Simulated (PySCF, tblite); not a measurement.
# C5H12OP2S: geometry, infrared bands and NMR shifts

Wanted: the infrared bands and NMR shifts of C5H12OP2S (`CP(C)/C=C/[P@H](=S)CO`), by calculation.

Computed with tblite 0.8.0 and PySCF 2.14.0, with density-fitted response routines of our own, on a single molecule in the gas phase. Atoms are numbered from 0 throughout.

## Step 1: The starting structure

21 atoms, charge 0, multiplicity 1; geometry from: force field or distance geometry start.

Bonds of the start (Å): C0–P1 1.82, P1–C2 1.85, P1–C3 1.85, C3–C4 1.35, C4–P5 1.77, P5–S6 1.96, P5–C7 1.84, C7–O8 1.43, C0–H9 1.09, C0–H10 1.10, C0–H11 1.09, C2–H12 1.09, C2–H13 1.09, C2–H14 1.10, C3–H15 1.07, C4–H16 1.08, P5–H17 1.41, C7–H18 1.09, C7–H19 1.09, O8–H20 0.97.

## Step 2: Optimising the geometry with GFN2-xTB

The job: settings as JSON, then the geometry in Å.

```
{"job": {"kind": "relax", "xc": "GFN2-xTB", "basis": "xTB"}, "charge": 0, "multiplicity": 1}
C     -3.404800     0.065500    -0.661900
P     -2.062800     0.626000     0.438200
C     -2.046000    -0.778800     1.646800
C     -0.587100     0.189400    -0.590200
C      0.643400     0.322700    -0.060500
P      2.099000    -0.059400    -0.986200
S      2.682500    -1.922800    -1.086700
C      3.349400     1.006300    -0.168400
O      3.591400     0.494900     1.141900
H     -3.478100     0.713400    -1.537400
H     -4.376700     0.118300    -0.141000
H     -3.270900    -0.964300    -1.000200
H     -1.217300    -0.686900     2.345600
H     -1.980600    -1.743900     1.135100
H     -2.979100    -0.758100     2.236600
H     -0.710500    -0.179600    -1.587800
H      0.776500     0.686000     0.953000
H      1.884800     0.374900    -2.307000
H      2.984200     2.034900    -0.092500
H      4.286900     0.994400    -0.728000
H      3.806900    -0.443500     1.050100
```

On the command line:

```
> OMP_NUM_THREADS=1 python probes_run.py task.json out
```

This one command runs all jobs of the session in turn.

The program printed:

```text
step      E/eV     max force
  0    -793.00761    1.539
  1    -793.08881    1.075
  2    -793.11372    0.519
  3    -793.13406    0.349
  4    -793.15698    0.268
  5    -793.16365    0.225
  6    -793.17013    0.188
  7    -793.17486    0.176
  8    -793.17907    0.155
  9    -793.18164    0.106
 10    -793.18351    0.099
 11    -793.18504    0.107
 12    -793.18625    0.097
 13    -793.18716    0.064
 14    -793.18802    0.074
 15    -793.18893    0.077
 16    -793.18987    0.079
 17    -793.19072    0.068
 18    -793.19154    0.081
 19    -793.19257    0.086
 20    -793.19393    0.104
 21    -793.19539    0.117
 22    -793.19667    0.088
 23    -793.19775    0.100
 24    -793.19883    0.107
 25    -793.20029    0.105
 26    -793.20220    0.113
 27    -793.20419    0.092
 28    -793.20595    0.105
 29    -793.20778    0.107
 30    -793.20991    0.137
 31    -793.21188    0.117
 32    -793.21324    0.069
 33    -793.21412    0.077
 34    -793.21500    0.087
 35    -793.21620    0.109
 36    -793.21759    0.090
 37    -793.21881    0.077
 38    -793.21970    0.065
 39    -793.22051    0.070
 40    -793.22130    0.074
 41    -793.22191    0.059
 42    -793.22226    0.051
 43    -793.22261    0.042
 44    -793.22309    0.061
 45    -793.22366    0.066
 46    -793.22422    0.047
 47    -793.22459    0.040
 48    -793.22487    0.042
 49    -793.22526    0.048
 50    -793.22582    0.069
 51    -793.22657    0.069
 52    -793.22738    0.066
 53    -793.22814    0.056
 54    -793.22880    0.061
 55    -793.22941    0.057
 56    -793.23000    0.055
 57    -793.23063    0.062
 58    -793.23137    0.084
 59    -793.23226    0.090
 60    -793.23319    0.084
 61    -793.23415    0.073
 62    -793.23520    0.076
 63    -793.23629    0.131
 64    -793.23770    0.101
 65    -793.23904    0.086
 66    -793.24083    0.072
 67    -793.24171    0.090
 68    -793.24366    0.093
 69    -793.24494    0.113
 70    -793.24602    0.070
 71    -793.24672    0.110
 72    -793.24768    0.055
 73    -793.24825    0.039
 74    -793.24865    0.041
 75    -793.24887    0.037
 76    -793.24909    0.032
 77    -793.24936    0.029
 78    -793.24958    0.032
 79    -793.24971    0.021
 80    -793.24979    0.022
 81    -793.24987    0.023
 82    -793.24999    0.033
 83    -793.25019    0.045
 84    -793.25044    0.051
 85    -793.25074    0.046
 86    -793.25106    0.037
 87    -793.25142    0.048
 88    -793.25180    0.047
 89    -793.25214    0.052
 90    -793.25243    0.033
 91    -793.25269    0.044
 92    -793.25297    0.038
 93    -793.25327    0.039
 94    -793.25357    0.043
 95    -793.25388    0.037
 96    -793.25425    0.057
 97    -793.25471    0.070
 98    -793.25524    0.067
 99    -793.25569    0.039
100    -793.25593    0.028
101    -793.25604    0.023
102    -793.25613    0.024
103    -793.25624    0.028
104    -793.25636    0.026
105    -793.25645    0.026
106    -793.25651    0.027
107    -793.25657    0.024
108    -793.25664    0.027
109    -793.25673    0.021
110    -793.25679    0.020
111    -793.25683    0.016
112    -793.25686    0.014
113    -793.25690    0.014
114    -793.25694    0.017
115    -793.25698    0.015
116    -793.25701    0.009
```

Relaxation path: (not every step is listed)

```tsv
step	energy from step 0 (eV)	largest force (eV/Å)
0	0.0000	1.5388
1	-0.0812	1.0754
2	-0.1061	0.5194
3	-0.1264	0.3491
4	-0.1494	0.2681
5	-0.1560	0.2253
6	-0.1625	0.1884
7	-0.1672	0.1761
8	-0.1715	0.1546
18	-0.1839	0.0806
28	-0.1983	0.1055
38	-0.2121	0.0647
48	-0.2173	0.0419
58	-0.2238	0.0837
68	-0.2360	0.0930
78	-0.2420	0.0323
88	-0.2442	0.0469
98	-0.2476	0.0665
108	-0.2490	0.0272
111	-0.2492	0.0158
112	-0.2492	0.0144
113	-0.2493	0.0136
114	-0.2493	0.0167
115	-0.2494	0.0148
116	-0.2494	0.0086
```

Distances of close pairs at the start and the end, largest changes first:

```tsv
bond	before (Å)	after (Å)	change (Å)
P1–C3	1.851	1.815	-0.036
C7–O8	1.427	1.393	-0.034
P5–C7	1.835	1.868	+0.033
C4–P5	1.767	1.799	+0.032
C0–P1	1.824	1.854	+0.030
P5–S6	1.955	1.937	-0.018
C0–H10	1.104	1.088	-0.016
C2–H14	1.104	1.089	-0.016
```

The end geometry stands in the next job.

## Step 3: Harmonic vibrations with GFN2-xTB

The job: settings as JSON, then the geometry in Å.

```
{"job": {"kind": "ir", "xc": "GFN2-xTB", "basis": "xTB"}, "charge": 0, "multiplicity": 1}
C     -3.290458    -0.091740    -0.773288
P     -2.181559     0.752273     0.448877
C     -2.057900    -0.598912     1.705815
C     -0.630557     0.490378    -0.456456
C      0.518750     0.066251     0.065265
P      2.005598    -0.182855    -0.916246
S      2.635744    -2.013961    -0.960156
C      3.305121     0.976062    -0.240110
O      3.740535     0.478405     0.985654
H     -3.324371     0.492625    -1.690762
H     -4.294885    -0.137484    -0.356833
H     -2.940441    -1.099543    -0.992270
H     -1.399407    -0.288506     2.514392
H     -1.686288    -1.519896     1.258222
H     -3.049610    -0.767632     2.121769
H     -0.657225     0.815669    -1.491610
H      0.611749    -0.268413     1.091587
H      1.678171     0.414604    -2.141924
H      2.880977     1.967373    -0.063178
H      4.123529     1.053763    -0.974312
H      4.003609    -0.448965     0.865094
```

The program printed:

```text
mode    cm-1     km/mol
  1      18.2      4.02
  2      41.5      1.14
  3      56.6      8.34
  4      85.6      3.03
  5     106.3      5.42
  6     151.0      3.56
  7     175.0      0.32
  8     184.2      3.32
  9     196.6      1.37
 10     214.0      3.62
 11     243.3      3.48
 12     258.1      1.28
 13     305.6     10.46
 14     357.9      4.90
 15     407.7     10.29
 16     416.7    213.63
 17     614.7      7.24
 18     657.8      5.92
 19     694.0      7.86
 20     712.5     10.44
 21     729.9     11.49
 22     750.2     26.36
 23     775.1      1.84
 24     819.3     23.23
 25     832.0     10.94
 26     848.8     98.71
 27     871.5     46.09
 28     879.2    159.18
 29     899.0     38.35
 30     938.4     42.36
 31     971.5     17.02
 32    1072.2    125.86
 33    1099.9      6.89
 34    1138.0     21.80
 35    1224.8     21.83
 36    1236.3      3.54
 37    1308.3    123.05
 38    1315.3      1.70
 39    1317.1      0.20
 40    1417.7      4.04
 41    1433.7      0.95
 42    1444.7      4.52
 43    1451.5      6.69
 44    1460.5      7.76
 45    1590.4     39.25
 46    2192.8    180.94
 47    2831.6     26.26
 48    2963.6     10.05
 49    2990.5      2.82
 50    2995.1      6.89
 51    3005.4      4.15
 52    3012.9      6.28
 53    3018.6     15.79
 54    3019.3     12.65
 55    3021.6      7.06
 56    3030.4      3.29
 57    3401.4     25.42
```

Which atoms move in the most intense modes:

```tsv
cm⁻¹	km/mol	atoms
417	213.6	H20 87 %
849	98.7	H17 61 %, P5 16 %
872	46.1	H14 15 %, H13 13 %, H10 11 %, H11 11 %
879	159.2	H17 40 %, P5 19 %
938	42.4	H12 18 %, H9 17 %, H11 15 %, H13 15 %
1072	125.9	O8 39 %, C7 31 %, H18 23 %
1308	123.0	H20 54 %, H18 21 %, C7 10 %, O8 10 %
2193	180.9	H17 97 %
```

## Step 4: NMR shieldings: PBE0/pcSseg-1

Settings changed since step 3:

```diff
@@ -1,2 +1,2 @@
-{"job": {"kind": "ir", "xc": "GFN2-xTB", "basis": "xTB"}, "charge": 0, "multiplicity": 1}
+{"job": {"kind": "nmr", "xc": "PBE0", "basis": "pcSseg-1"}, "charge": 0, "multiplicity": 1}
 C     -3.290458    -0.091740    -0.773288
```

Level: GIAO PBE0/pcSseg-1 NMR shielding, non-relativistic, gas phase.

The program printed:

```text
coarse grid: 18832 points
cycle   1  E = -1352.8738277861  dE =  1.095e+00  |g| = 7.553e-01  |ddm| = 4.257e+00
cycle   2  E = -1352.7342717020  dE =  1.396e-01  |g| = 1.102e+00  |ddm| = 2.166e+00
cycle   3  E = -1352.9979707530  dE = -2.637e-01  |g| = 1.246e-01  |ddm| = 1.504e+00
cycle   4  E = -1353.0013523689  dE = -3.382e-03  |g| = 5.204e-02  |ddm| = 2.284e-01
cycle   5  E = -1353.0020220934  dE = -6.697e-04  |g| = 1.919e-02  |ddm| = 9.031e-02
cycle   6  E = -1353.0021131562  dE = -9.106e-05  |g| = 5.530e-03  |ddm| = 2.717e-02
cycle   7  E = -1353.0021200492  dE = -6.893e-06  |g| = 1.686e-03  |ddm| = 5.963e-03
final grid: 167312 points
cycle   8  E = -1353.0701055995  dE = -3.766e-05  |g| = 1.248e-02  |ddm| = 4.133e-02
cycle   9  E = -1353.0700766433  dE =  2.896e-05  |g| = 1.653e-02  |ddm| = 2.778e-02
cycle  10  E = -1353.0701423505  dE = -6.571e-05  |g| = 1.530e-03  |ddm| = 1.820e-02
cycle  11  E = -1353.0701429586  dE = -6.081e-07  |g| = 2.396e-04  |ddm| = 2.205e-03
cycle  12  E = -1353.0701429716  dE = -1.308e-08  |g| = 8.412e-05  |ddm| = 3.529e-04
cycle  13  E = -1353.0701429729  dE = -1.281e-09  |g| = 5.058e-05  |ddm| = 1.463e-04
cycle  14  E = -1353.0701429736  dE = -6.467e-10  |g| = 7.627e-06  |ddm| = 6.101e-05
converged SCF energy = -1353.0701429736

GIAO shielding tensors (ppm)
atom      isotropic    diamagn.    paramagn.     s11        s22        s33       span
  0 C      171.090     253.456     -82.366    158.649    168.304    186.318     27.669
  1 P      376.276     967.580    -591.305    311.937    366.812    450.078    138.141
  2 C      171.246     254.835     -83.589    161.947    165.523    186.268     24.321
  3 C       24.666     264.210    -239.544    -97.360     21.751    149.607    246.967
  4 C       51.882     266.517    -214.636    -54.770     56.653    153.762    208.532
  5 P      304.098     965.803    -661.704    241.480    250.488    420.327    178.847
  6 S      790.826    1058.588    -267.762    620.138    760.885    991.456    371.318
  7 C      117.326     252.045    -134.719     99.010    116.000    136.968     37.958
  8 O      334.685     388.634     -53.950    276.165    341.264    386.624    110.459
  9 H       30.497      30.501      -0.004     26.158     27.653     37.680     11.522
 10 H       30.605      28.993       1.612     26.000     27.625     38.190     12.189
 11 H       30.524      31.994      -1.471     26.249     29.376     35.946      9.696
 12 H       30.221      32.371      -2.150     25.824     27.911     36.929     11.106
 13 H       30.545      33.506      -2.961     27.005     28.945     35.685      8.680
 14 H       30.552      29.841       0.711     25.785     27.892     37.979     12.194
 15 H       24.701      36.141     -11.441     19.996     23.880     30.226     10.230
 16 H       25.490      37.150     -11.660     20.556     23.363     32.552     11.996
 17 H       24.772      30.205      -5.433     20.740     22.624     30.953     10.213
 18 H       27.463      30.741      -3.277     24.761     27.042     30.587      5.826
 19 H       27.731      27.821      -0.090     22.960     26.380     33.852     10.892
 20 H       29.067      31.193      -2.127     17.847     28.970     40.383     22.536
```

Run time: 3.1 min. Hardware: 1 thread, shared host.

Shifts follow as δ = σ(reference) − σ, with reference shieldings (ppm) from runs at the same level and on the same kind of geometry: 1H TMS 31.72, 13C TMS 186.9, 17O H2O 336.1, 31P H3PO4 318.4, 33S CS2 504. The references are single molecules in the gas phase, so shifts against H2O, NH3 or PH3 are not on the usual liquid scales. Atoms listed in one row are averaged.

```tsv
atoms	environment	σ (ppm)	δ (ppm)	δ scaled to CDCl3
C3	alkene CH	24.7	162.3	156.4
C4	alkene CH	51.9	135.0	129.9
C7	sp3 CH2 bonded to O and P	117.3	69.6	66.0
C0, C2	methyl carbon bonded to P	171.2	15.8	13.5
H15	hydrogen on an alkene CH	24.70	7.02	6.72
H17	hydrogen on a phosphorus bonded to 2 C, S	24.77	6.94	–
H16	hydrogen on an alkene CH	25.49	6.23	5.98
H18	hydrogen on an sp3 CH2 bonded to O and P	27.46	4.25	4.12
H19	hydrogen on an sp3 CH2 bonded to O and P	27.73	3.99	3.86
H20	hydrogen on an alcohol oxygen	29.07	2.65	–
H9, H10, H11, H12, H13, H14	hydrogen on a methyl carbon bonded to P	30.49	1.23	1.26
P5	phosphorus bonded to 2 C, S, H	304.1	14.3	–
P1	phosphorus bonded to 3 C	376.3	-57.9	–
S6	sulfur bonded to P	791	-287	–
O8	alcohol oxygen	334.7	1.4	–
```

The scaled column applies a straight-line fit of computed shieldings to shifts measured in CDCl3, with any fitted terms for Cl, Br or S neighbours (root-mean-square error 0.16 ppm for H, 1.9 ppm for C).

Charges from the same density, by scheme (e):

```tsv
atoms	Mulliken	IAO	Hirshfeld	ESP fit
C0, C2	-0.49	-0.61	-0.16	-0.31
P1	0.37	0.54	0.17	-0.15
C3	-0.34	-0.32	-0.08	-0.04
C4	-0.30	-0.41	-0.10	-0.13
P5	0.38	0.94	0.31	-0.01
S6	-0.39	-0.61	-0.33	-0.35
C7	-0.09	-0.25	-0.04	0.03
O8	-0.44	-0.54	-0.22	-0.52
```

Mayer bond orders: C0–P1 0.98, P1–C2 1.01, P1–C3 0.95, C3–C4 1.83, C4–P5 0.88, P5–S6 1.65, P5–C7 0.88, C7–O8 0.96.

Orbitals, density, ELF and potential are computed afterwards from the orbital file.

Frontier orbitals at PBE0/pcSseg-1, with the share of their density that lies nearest to each atom:

```tsv
orbital	energy (eV)	lies on
HOMO	-6.65	S6 75 %
LUMO	-1.17	C3, C4 about 28 % each; P1 8 %; H15 7 %
```

ELF in a plane through or near 12 of the atoms.

Ten even steps from ' ' (0.00) to '@' (1.00):
```
                                                        
                                                        
                                                        
                  ....                --==..            
                ..##%%--    ----    --@@@@##..          
                --@@@@##  ++@@@@==  **@@@@@@::          
      ..++**::  ..%%@@++  ##@@@@**  ++@@@@##::..        
      %%@@@@%%::::++**::  ++@@@@++  --**--##%%@@++      
      %%@@@@@@**%%++--**==**::..##==##%%--@@@@@@@@      
      --##@@##--%%##++%%++##**==@@==++%%**%%@@@@%%      
          ::**++++----**----++--========....==++..      
        --######--    **@@%%==  ::%%%%++..              
      ::++%%::%%%%..  %%@@@@**  --++::##%%##..          
        ::++**##**..  ++@@%%  --%%##::@@@@@@@@          
          ..::----      --    ##@@@@##%%@@@@%%          
                              %%@@@@++--####::          
                              --##**::  ..              
                                                        
                                                        
                                                        
```
The map spans 13.7 Å across and 9.9 Å up, centred on the molecule. Atoms in the plane (x, y in Å): C0 (3.2, 1.0), C2 (2.2, -1.6), C3 (0.5, 0.6), C4 (-0.5, -0.1), O8 (-3.7, -1.2), H9 (3.1, 2.1), H10 (4.2, 0.7), H12 (1.6, -2.3), H14 (3.3, -1.9), H15 (0.5, 1.7), H16 (-0.5, -1.2), H19 (-4.3, 0.8).

log10 of the density (e/Å³) in the same plane.

Ten even steps from '0' (-4.0) to '9' (1.0):
```
0000000000000000000000000000
0000000000000000000000000000
0000000011111000000111000000
0000000123332222222343210000
0000011234443344334554321000
0001233346654566545776532000
0013454456665677656887543100
0024677667765788766887754200
0125688877777889777888864200
0124678887778888877777764200
0024578876678877777765543100
0014689875578876678764432000
0014689975467765689875421000
0013577764355555789886520000
0002455553234446787776420000
0000233321011235666554310000
0000011100000123454443200000
0000000000000001232221000000
0000000000000000111000000000
0000000000000000000000000000
```
The map spans 13.7 Å across and 9.9 Å up, centred on the molecule. Atoms in the plane (x, y in Å): C0 (3.2, 1.0), C2 (2.2, -1.6), C3 (0.5, 0.6), C4 (-0.5, -0.1), O8 (-3.7, -1.2), H9 (3.1, 2.1), H10 (4.2, 0.7), H12 (1.6, -2.3), H14 (3.3, -1.9), H15 (0.5, 1.7), H16 (-0.5, -1.2), H19 (-4.3, 0.8).

On the surface of density 0.002 e/bohr³ the electrostatic potential runs from -1.34 V near O8 to 1.37 V near H20.

## Step 5: What came out

| quantity | value |
| --- | --- |
| strongest single infrared mode (GFN2-xTB) | 417 cm⁻¹, 214 km/mol |
| zero-point energy (GFN2-xTB) | 98.9 kcal/mol |
| 13C shifts against TMS (PBE0/pcSseg-1) | 162.3, 135.0, 69.6, 15.8 ppm |
| 1H shifts against TMS (PBE0/pcSseg-1) | 7.02, 6.94, 6.23, 4.25, 3.99, 2.65, 1.23 ppm |
| 31P shifts against H3PO4 (PBE0/pcSseg-1) | 14.3, -57.9 ppm |
| 33S shifts against CS2 (PBE0/pcSseg-1) | -287 ppm |
| 17O shifts against H2O (PBE0/pcSseg-1) | 1.4 ppm |
| surface potential, least and greatest | -1.34 V and 1.37 V |

**Reading.** Relaxing lowered the energy by 0.249 eV in 116 steps; the bonded pair that moved most is P1–C3 (with another pair as far), from 1.851 to 1.815 Å. No mode is imaginary among the 57: a minimum at this level. The strongest single mode, at 417 cm⁻¹, moves mainly H20. Unscaled tight-binding wavenumbers are off by several per cent, some by more. Its intensities can rank the bands wrongly. At PBE0/pcSseg-1: The largest span, 371 ppm, is at S6, where the paramagnetic term is -268 ppm. By nearest atom (PBE0/pcSseg-1), the HOMO sits on S6 75 % and the LUMO on C3, C4 about 28 % each; P1 8 %.
